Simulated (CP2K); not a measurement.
# InClF2 (SMILES [F][In]([F])[Cl]): GFN2-xTB

What is the energy change on altering one bond length of InClF2 at GFN2-xTB? 

The calculation is run with CP2K 2026.2.

5 further runs of the same task are left out: 3 that didn't finish, 2 set aside as unsound or not needed. Runs told in other sessions of the task aren't counted.

## 1. The molecule

InClF2: 4 atoms, total charge 0, spin state singlet. SMILES: `[F][In]([F])[Cl]`. Geometry: relaxed at PBE0-D4/def2-TZVP.

Bond lengths: F1–In2 1.923 Å, In2–F3 1.923 Å, In2–Cl4 2.277 Å. Angles: F1–In2–F3 114.8°, F1–In2–Cl4 122.6°, F3–In2–Cl4 122.6°.

## 2. A single-point energy at GFN2-xTB

molecule.inp reads:

```
&GLOBAL
  PROJECT_NAME molecule
  RUN_TYPE ENERGY
  PRINT_LEVEL MEDIUM
&END

&FORCE_EVAL
  METHOD QUICKSTEP
  &DFT
    &QS
      METHOD XTB
      EPS_DEFAULT 1.0E-10
      &XTB
        GFN_TYPE TBLITE
        &TBLITE
          METHOD GFN2
        &END
        CHECK_ATOMIC_CHARGES F
      &END
    &END
    # isolated system
    &POISSON
      PERIODIC NONE
      POISSON_SOLVER ANALYTIC
    &END
    &SCF
      SCF_GUESS ATOMIC
      EPS_SCF 1.0E-07
      MAX_SCF 150
      ADDED_MOS 4
      &DIAGONALIZATION
        ALGORITHM STANDARD
      &END
      &MIXING
        METHOD DIRECT_P_MIXING
        ALPHA 0.4
      &END
      &SMEAR ON
        METHOD FERMI_DIRAC
        ELECTRONIC_TEMPERATURE [K] 300
      &END
    &END
    # extra output
    &PRINT
      &MOMENTS
        PERIODIC F
        REFERENCE COM
        MAX_MOMENT 1
      &END
      &MO ON
        ENERGIES T
        OCCUPATION_NUMBERS T
        NDIGITS 6
        &EACH
          QS_SCF 0
        &END
        ADD_LAST NUMERIC
      &END
      &HIRSHFELD OFF
      &END
    &END
  &END
  &SUBSYS
    # box in angstrom
    &CELL
      ABC 10.2 10.8 11.1
      PERIODIC NONE
    &END
    &COORD
      F      0.588200     0.614600     1.749600
      In     0.046700    -0.040500     0.025100
      F      0.831500    -1.720700    -0.482100
      Cl    -1.410900     1.086300    -1.312800
    &END
    &TOPOLOGY
      &CENTER_COORDINATES
      &END
    &END
  &END
&END
```

On the command line:

```console
$ OMP_NUM_THREADS=1 cp2k.psmp -i molecule.inp > molecule.out 2>&1
```

Standard output:

```text
CP2K| version string:                                       CP2K version 2026.2
[...]
 GLOBAL| Method name                                                        CP2K
[...]
 GLOBAL| Run type                                                         ENERGY
[...]
                             - Atoms:                                          4
[...]
                             - Spherical basis functions:                     26
[...]
 Number of electrons:                                                         24
[...]
  *** SCF run converged in    17 steps ***
[...]
  Fermi energy:                                                -0.41998756323978
[...]
 TB_DIPOLE| Moment [Debye]         -1.79710778       1.38899838      -1.64946937
 TB_DIPOLE| Derivative [a.u.]       0.00000000       0.00000000       0.00000000
[...]
 ENERGY| Total FORCE_EVAL ( QS ) energy [hartree]            -15.341306799489402
[...]
```

Wall time 0.28 s (1 thread of Arm Neoverse V1, shared host).

## 3. The distorted shape

run.inp reads:

```
&GLOBAL
   PROJECT_NAME run
   RUN_TYPE ENERGY
   PRINT_LEVEL MEDIUM
&END GLOBAL

&FORCE_EVAL
   METHOD QS
   &DFT
      &QS
         METHOD XTB
         EPS_DEFAULT 1.0E-10
         &XTB
            GFN_TYPE TBLITE
            &TBLITE
               METHOD GFN2
            &END TBLITE
            CHECK_ATOMIC_CHARGES F
         &END XTB
      &END QS
      &POISSON
         PERIODIC NONE
         POISSON_SOLVER ANALYTIC
      &END POISSON
      &SCF
         SCF_GUESS ATOMIC
         EPS_SCF 1.0E-07
         MAX_SCF 150
         ADDED_MOS 4
         &DIAGONALIZATION
            ALGORITHM STANDARD
         &END DIAGONALIZATION
         &MIXING
            METHOD DIRECT_P_MIXING
            ALPHA 0.4
         &END MIXING
         &SMEAR ON
            METHOD FERMI_DIRAC
            ELECTRONIC_TEMPERATURE [K] 300
         &END SMEAR
      &END SCF
      &PRINT
         &MOMENTS
            PERIODIC F
            REFERENCE COM
            MAX_MOMENT 1
         &END MOMENTS
         &MO ON
            ENERGIES T
            OCCUPATION_NUMBERS T
            NDIGITS 6
            &EACH
               QS_SCF 0
            &END EACH
            ADD_LAST NUMERIC
         &END MO
         &HIRSHFELD OFF
         &END HIRSHFELD
      &END PRINT
   &END DFT
   &SUBSYS
      &CELL
         ABC 10.9 12.2 11.1
         PERIODIC NONE
      &END CELL
      &COORD
         F     -0.039637     1.958754     2.155358
         In    -0.581137     1.303654     0.430858
         F      0.831500    -1.720700    -0.482100
         Cl    -2.038737     2.430454    -0.907042
      &END COORD
      &TOPOLOGY
         &CENTER_COORDINATES
         &END CENTER_COORDINATES
      &END TOPOLOGY
   &END SUBSYS
&END FORCE_EVAL
```

On the command line:

```console
$ OMP_NUM_THREADS=1 cp2k.psmp run.inp > run.out
```

Standard output:

```text
CP2K| version string:                                       CP2K version 2026.2
[...]
 GLOBAL| Method name                                                        CP2K
[...]
 GLOBAL| Run type                                                         ENERGY
[...]
                             - Atoms:                                          4
[...]
                             - Spherical basis functions:                     26
[...]
 Number of electrons:                                                         24
[...]
  *** SCF run converged in    87 steps ***
[...]
  Fermi energy:                                                -0.44525183241172
[...]
 TB_DIPOLE| Moment [Debye]         -2.92513128       3.67888533      -1.06352969
 TB_DIPOLE| Derivative [a.u.]       0.00000000       0.00000000       0.00000000
[...]
 ENERGY| Total FORCE_EVAL ( QS ) energy [hartree]            -15.263508577492500
[...]
```

It took 0.38 s on 1 thread of Arm Neoverse V1, shared host.

## 4. Results

Level: GFN2-xTB.

| quantity | value |
| --- | --- |
| first shape: total energy | -15.34131 Eh |
| first shape: dipole moment (from atomic charges alone) | 2.81 D |
| first shape: HOMO energy | -13.39 eV |
| first shape: LUMO energy | -10.53 eV |
| first shape: HOMO–LUMO gap | 2.86 eV |
| first shape: dispersion energy | -5.32 kJ/mol |
| distorted shape: total energy | -15.26351 Eh |
| distorted shape: dipole moment (from atomic charges alone) | 4.82 D |
| distorted shape: HOMO energy | -12.26 eV |
| distorted shape: LUMO energy | -11.99 eV |
| distorted shape: HOMO–LUMO gap | 0.26 eV |
| distorted shape: dispersion energy | -4.74 kJ/mol |
| energy change with the In2–F3 bond stretched from 1.923 to 3.461 Å | 2.117 eV |

With the In2–F3 bond stretched from 1.923 to 3.461 Å the energy rises by 2.12 eV (49 kcal/mol). The first shape isn't relaxed at this level, so the change isn't measured from a minimum. A restricted reference can't describe the breaking bond well at this length. The dipole (first shape) comes from point charges on the atoms alone, without atomic dipoles, so it is partial. The dipole (distorted shape) comes from point charges on the atoms alone, without atomic dipoles, so it is partial.
